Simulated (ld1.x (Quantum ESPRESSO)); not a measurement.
# Strontium: generating and testing a PAW potential, part 2 of 2

Do these settings give a usable potential? It is generated, then checked for transferability, scattering, ghosts and hardness.

ld1.x (Quantum ESPRESSO) 7.5; PBE, scalar-relativistic. The steps go on from the part before.

## Step 3: Configuration tests

Input file Sr.test.in:

```
 &input
   title='Sr', zed=38., rel=1, dft='PBE', iswitch=2,
   config='[Kr] 4d0 5s2 5p0'
 /
 &test
   file_pseudo='Sr.UPF', nconf=8,
   configts(1)='4s2 4p6 4d0 5s2 5p0',
   configts(2)='4s2 4p6 4d0 5s1 5p0',
   configts(3)='4s2 4p6 4d0 5s0 5p0',
   configts(4)='4s2 4p6 4d0 5s1.5 5p0',
   configts(5)='4s2 4p6 4d1 5s1 5p0',
   configts(6)='4s2 4p6 4d0 5s0 5p2',
   configts(7)='4s2 4p6 4d1 5s0 5p0',
   configts(8)='4s2 4p6 4d0 5s0 5p1'
 /
```

The run is started by

```
$ ld1.x < Sr.test.in > Sr.test.out
```

Sr.test.out, the pseudopotential blocks, each with the warnings that came before it:

```text
     ---------------------- Testing the pseudopotential ----------------------

     Sr
     scalar relativistic calculation

     atomic number is 38.00   valence charge is 10.00
     dft =SLA  PW   PBX  PBC   lsd =0 sic =0 latt =0  beta=0.20 tr2=1.0E-14
     mesh =1221 r(mesh) = 100.72700 xmin = -7.00 dx = 0.01250

     n l     nl             e AE (Ry)        e PS (Ry)    De AE-PS (Ry)
     1 0     4S   1( 2.00)       -3.00610       -3.00606       -0.00004
     2 1     4P   1( 6.00)       -1.67738       -1.67735       -0.00003
     3 2     4D   1( 0.00)       -0.09418       -0.09417       -0.00001
     2 0     5S   1( 2.00)       -0.25916       -0.25915       -0.00001
     3 1     5P   1( 0.00)       -0.09440       -0.09439       -0.00000

     eps = 9.4E-16  iter =  6

     Etot =   -6358.990249 Ry,   -3179.495124 Ha,  -86518.469900 eV
     Etotps =  -260.130975 Ry,    -130.065488 Ha,   -3539.262218 eV

     Ekin =      93.482428 Ry,      46.741214 Ha,    1271.893227 eV
     Encl =    -191.222618 Ry,     -95.611309 Ha,   -2601.716259 eV
     Ehrt =      47.453955 Ry,      23.726978 Ha,     645.643952 eV
     Ecxc =    -209.844740 Ry,    -104.922370 Ha,   -2855.083139 eV
     (Ecc =      -8.336448 Ry,      -4.168224 Ha,    -113.423152 eV)

     ---------------------- End of pseudopotential test ----------------------

     ---------------------- Testing the pseudopotential ----------------------

     Sr
     [...]
     n l     nl             e AE (Ry)        e PS (Ry)    De AE-PS (Ry)
     1 0     4S   1( 2.00)       -3.47143       -3.47120       -0.00023
     2 1     4P   1( 6.00)       -2.13981       -2.13954       -0.00027
     3 2     4D   1( 0.00)       -0.49904       -0.49894       -0.00009
     2 0     5S   1( 1.00)       -0.61357       -0.61352       -0.00005
     3 1     5P   1( 0.00)       -0.39857       -0.39878        0.00022

     eps = 4.3E-15  iter =  9

     Etot =   -6358.557701 Ry,   -3179.278851 Ha,  -86512.584789 eV
     Etotps =  -259.698425 Ry,    -129.849213 Ha,   -3533.377078 eV
     dEtot_ae =       0.432548 Ry
     dEtot_ps =       0.432550 Ry,   Delta E=      -0.000002 Ry

     [...]
     ---------------------- End of pseudopotential test ----------------------

     ---------------------- Testing the pseudopotential ----------------------

     Sr
     [...]
     n l     nl             e AE (Ry)        e PS (Ry)    De AE-PS (Ry)
     1 0     4S   1( 2.00)       -4.02216       -4.02145       -0.00071
     2 1     4P   1( 6.00)       -2.68392       -2.68311       -0.00082
     3 2     4D   1( 0.00)       -0.97686       -0.97672       -0.00014
     2 0     5S   1( 0.00)       -0.99935       -0.99930       -0.00005
     3 1     5P   1( 0.00)       -0.72096       -0.72330        0.00234

     eps = 8.3E-15  iter = 12

     Etot =   -6357.748724 Ry,   -3178.874362 Ha,  -86501.578090 eV
     Etotps =  -258.889446 Ry,    -129.444723 Ha,   -3522.370351 eV
     dEtot_ae =       1.241525 Ry
     dEtot_ps =       1.241529 Ry,   Delta E=      -0.000004 Ry

     [...]
     ---------------------- End of pseudopotential test ----------------------

     ---------------------- Testing the pseudopotential ----------------------

     Sr
     [...]
     n l     nl             e AE (Ry)        e PS (Ry)    De AE-PS (Ry)
     1 0     4S   1( 2.00)       -3.22695       -3.22685       -0.00010
     2 1     4P   1( 6.00)       -1.89714       -1.89702       -0.00012
     3 2     4D   1( 0.00)       -0.28596       -0.28591       -0.00005
     2 0     5S   1( 1.50)       -0.43071       -0.43069       -0.00002
     3 1     5P   1( 0.00)       -0.24050       -0.24055        0.00004

     eps = 3.2E-15  iter = 12

     Etot =   -6358.818329 Ry,   -3179.409165 Ha,  -86516.130813 eV
     Etotps =  -259.959054 Ry,    -129.979527 Ha,   -3536.923110 eV
     dEtot_ae =       0.171920 Ry
     dEtot_ps =       0.171921 Ry,   Delta E=      -0.000002 Ry

     [...]
     ---------------------- End of pseudopotential test ----------------------

     ---------------------- Testing the pseudopotential ----------------------

     Sr
     [...]
     n l     nl             e AE (Ry)        e PS (Ry)    De AE-PS (Ry)
     1 0     4S   1( 2.00)       -2.93437       -2.93521        0.00084
     2 1     4P   1( 6.00)       -1.61214       -1.61292        0.00078
     3 2     4D   1( 1.00)       -0.06696       -0.06709        0.00013
     2 0     5S   1( 1.00)       -0.24182       -0.24178       -0.00004
     3 1     5P   1( 0.00)       -0.08957       -0.08943       -0.00014

     eps = 8.1E-15  iter = 17

     Etot =   -6358.819402 Ry,   -3179.409701 Ha,  -86516.145411 eV
     Etotps =  -259.960119 Ry,    -129.980059 Ha,   -3536.937602 eV
     dEtot_ae =       0.170847 Ry
     dEtot_ps =       0.170856 Ry,   Delta E=      -0.000009 Ry

     [...]
     ---------------------- End of pseudopotential test ----------------------

     Warning: n=1, l=0 expected 0 nodes, found 1
     ---------------------- Testing the pseudopotential ----------------------

     Sr
     [...]
     n l     nl             e AE (Ry)        e PS (Ry)    De AE-PS (Ry)
     1 0     4S   1( 2.00)       -3.19309       -3.17979       -0.01329  !
     2 1     4P   1( 6.00)       -1.86001       -1.84756       -0.01245  !
     3 2     4D   1( 0.00)       -0.21958       -0.21381       -0.00577  !
     2 0     5S   1( 0.00)       -0.34784       -0.34527       -0.00257
     3 1     5P   1( 2.00)       -0.16686       -0.16676       -0.00010

     eps = 2.1E-15  iter = 16

     Etot =   -6358.644305 Ry,   -3179.322153 Ha,  -86513.763094 eV
     Etotps =  -259.786571 Ry,    -129.893285 Ha,   -3534.576357 eV
     dEtot_ae =       0.345944 Ry
     dEtot_ps =       0.344404 Ry,   Delta E=       0.001539 Ry

     [...]
     ---------------------- End of pseudopotential test ----------------------

     ---------------------- Testing the pseudopotential ----------------------

     Sr
     [...]
     n l     nl             e AE (Ry)        e PS (Ry)    De AE-PS (Ry)
     1 0     4S   1( 2.00)       -3.32041       -3.32138        0.00098
     2 1     4P   1( 6.00)       -1.99911       -1.99998        0.00087
     3 2     4D   1( 1.00)       -0.40920       -0.40939        0.00018
     2 0     5S   1( 0.00)       -0.55275       -0.55278        0.00003
     3 1     5P   1( 0.00)       -0.35334       -0.35313       -0.00021

     eps = 9.7E-15  iter = 14

     Etot =   -6358.428050 Ry,   -3179.214025 Ha,  -86510.820794 eV
     Etotps =  -259.568692 Ry,    -129.784346 Ha,   -3531.611969 eV
     dEtot_ae =       0.562199 Ry
     dEtot_ps =       0.562283 Ry,   Delta E=      -0.000084 Ry

     [...]
     ---------------------- End of pseudopotential test ----------------------

     ---------------------- Testing the pseudopotential ----------------------

     Sr
     [...]
     n l     nl             e AE (Ry)        e PS (Ry)    De AE-PS (Ry)
     1 0     4S   1( 2.00)       -3.56278       -3.55189       -0.01089  !
     2 1     4P   1( 6.00)       -2.22840       -2.21820       -0.01020  !
     3 2     4D   1( 0.00)       -0.56456       -0.55945       -0.00510  !
     2 0     5S   1( 0.00)       -0.66104       -0.65875       -0.00230
     3 1     5P   1( 1.00)       -0.44458       -0.44518        0.00060

     eps = 6.7E-15  iter = 17

     Etot =   -6358.341830 Ry,   -3179.170915 Ha,  -86509.647715 eV
     Etotps =  -259.483880 Ry,    -129.741940 Ha,   -3530.458048 eV
     dEtot_ae =       0.648419 Ry
     dEtot_ps =       0.647095 Ry,   Delta E=       0.001324 Ry

     [...]
     ---------------------- End of pseudopotential test ----------------------
```

Excitation and ionisation energies from 4s2 4p6 4d0 5s2 5p0, with the error of the potential. A star marks tests that logged a warning.

```tsv
valence configuration	charge	ΔE all-electron (eV)	error AE − PS (meV)
4s2 4p6 4d0 5s1 5p0	+1	5.885	0.0
4s2 4p6 4d0 5s0 5p0	+2	16.892	-0.1
4s2 4p6 4d0 5s1.5 5p0	+0.5	2.339	0.0
4s2 4p6 4d1 5s1 5p0	0	2.324	-0.1
4s2 4p6 4d0 5s0 5p2 *	0	4.707	+21
4s2 4p6 4d1 5s0 5p0	+1	7.649	-1.1
4s2 4p6 4d0 5s0 5p1	+1	8.822	+18
```

## Step 4: Logarithmic derivatives

Taken from the files of the generation run. The phase is arctan(r·u′/u) with u = r·R, unwrapped, with energies in Ry. A pole is an energy at which the radial function vanishes at the test radius. The pseudo phase is shifted by a multiple of π to meet the all-electron one at the reference energy. Levels narrower than the energy grid can be missing from the poles. The last column is the largest difference on the grid between −1 and +1 Ry.

| channel | radius (bohr) | reference (Ry) | poles AE | poles PS | window around the reference with phases within 0.05 rad (Ry) | largest difference near zero (rad) |
| --- | --- | --- | --- | --- | --- | --- |
| s | 3.34 | -0.26 | -2.98, 1.50 | -2.98, 1.50 | below 3.7 | 0.000 |
| p | 3.34 | -0.09 | -1.61, 2.37 | -1.61, 1.83 | below 0.6 | 0.057 |
| d | 3.34 | -0.09 | 0.39, 4.04 | 0.39, 3.48 | below 3.4 | 0.007 |

Phases (rad) along the scan:

| E (Ry) | p AE | p PS | s AE | s PS |
| --- | --- | --- | --- | --- |
| -5.00 | 1.430 | 1.429 | 1.426 | 1.426 |
| -4.48 | 1.420 | 1.420 | 1.415 | 1.415 |
| -3.96 | 1.409 | 1.408 | 1.402 | 1.402 |
| -3.44 | 1.394 | 1.393 | 1.379 | 1.379 |
| -2.92 | 1.373 | 1.372 | -1.700 | -1.700 |
| -2.40 | 1.337 | 1.336 | -1.780 | -1.780 |
| -1.88 | 1.174 | 1.172 | -1.823 | -1.823 |
| -1.36 | -1.753 | -1.754 | -1.891 | -1.891 |
| -0.84 | -1.860 | -1.861 | -2.038 | -2.038 |
| -0.32 | -2.005 | -2.005 | -2.577 | -2.577 |
| 0.20 | -2.451 | -2.455 | -4.097 | -4.097 |
| 0.72 | -3.904 | -3.961 | -4.533 | -4.533 |
| 1.24 | -4.459 | -4.513 | -4.670 | -4.670 |
| 1.76 | -4.620 | -4.693 | -4.748 | -4.747 |
| 2.28 | -4.702 | -4.842 | -4.813 | -4.812 |
| 2.80 | -4.761 | -5.269 | -4.892 | -4.888 |
| 3.32 | -4.819 | -7.337 | -5.035 | -5.023 |
| 3.84 | -4.898 | -7.666 | -5.535 | -5.455 |
| 4.36 | -5.060 | -7.756 | -7.136 | -7.014 |
| 4.88 | -5.753 | -7.803 | -7.579 | -7.546 |

## Step 5: Cutoff and ghost test in a Bessel basis

A separate test, outside the generator: the pseudo-atom's Hamiltonian at the reference potential is diagonalised in spherical Bessel functions j_l(qr) that vanish at 20 bohr, with q² up to the cutoff.

All-electron valence levels (Ry): 4s -3.0061, 5s -0.2592, 4p -1.6774, 5p -0.0944, 4d -0.0942. The lowest levels of each channel (Ry) by cutoff; the last column sums, over occupied levels, occupation times the distance from the level at 400 Ry. A positive value at high cutoff is not a bound level.

| cutoff (Ry) | s #1 | s #2 | p #1 | p #2 | d #1 | f #1 | Σ f·Δε (mRy) |
| --- | --- | --- | --- | --- | --- | --- | --- |
| 8 | -2.9748 | -0.2548 | -1.6723 | -0.0754 | -0.0908 | 0.0906 | 102.3 |
| 10 | -2.9942 | -0.2573 | -1.6764 | -0.0791 | -0.0940 | 0.0906 | 33.7 |
| 12 | -3.0022 | -0.2584 | -1.6771 | -0.0844 | -0.0941 | 0.0906 | 11.4 |
| 15 | -3.0051 | -0.2588 | -1.6772 | -0.0926 | -0.0942 | 0.0906 | 4.2 |
| 18 | -3.0059 | -0.2591 | -1.6773 | -0.0941 | -0.0943 | 0.0906 | 1.0 |
| 21 | -3.0060 | -0.2592 | -1.6774 | -0.0941 | -0.0943 | 0.0906 | 0.6 |
| 25 | -3.0060 | -0.2592 | -1.6774 | -0.0943 | -0.0943 | 0.0906 | 0.5 |
| 30 | -3.0061 | -0.2593 | -1.6774 | -0.0944 | -0.0943 | 0.0906 | 0.2 |
| 400 | -3.0061 | -0.2593 | -1.6774 | -0.0944 | -0.0943 | 0.0906 | 0.0 |

The sum stays within 10 mRy from 15 Ry and within 1 mRy from 21 Ry. The sum leaves out empty levels, which can need more. Ghost test: no level below the all-electron spectrum of its channel (s, p, d, f tested).

## Step 6: What came out

This closing draws on all 2 parts.

| quantity | value |
| --- | --- |
| cutoffs for 10 and 1 mRy, occupied levels | 15 Ry and 21 Ry |
| bound ghosts | none found |
| largest test error (AE − PS) | +21 meV, for 4s2 4p6 4d0 5s0 5p2 (this test logged a warning) |
| largest phase difference near zero energy, channels read | 0.057 rad |
| lowest eigenvalue of the overlap (Bessel basis) | 0.103 (p) |

By total energies transferability is good: the largest error is 21 meV on 4.7 eV, for 4s2 4p6 4d0 5s0 5p2. By its cutoff, 15 Ry for the looser tolerance, it is soft on the atom at that tolerance. The slowest occupied level is 4s: taken alone it needs 18 Ry to come within 1 mRy, against 12 Ry for 5s. No bound ghost shows below the valence levels. Of the channels read, p scatters worst near zero energy, by up to 0.06 rad. In the p channel the atom's pole at 2.37 Ry sits lower, at 1.83 Ry, in the pseudo curve. These are tests on the free atom; a crystal test is still owed.

The calculation behind this took 4.2 s (wall time) on one thread (processor not recorded).
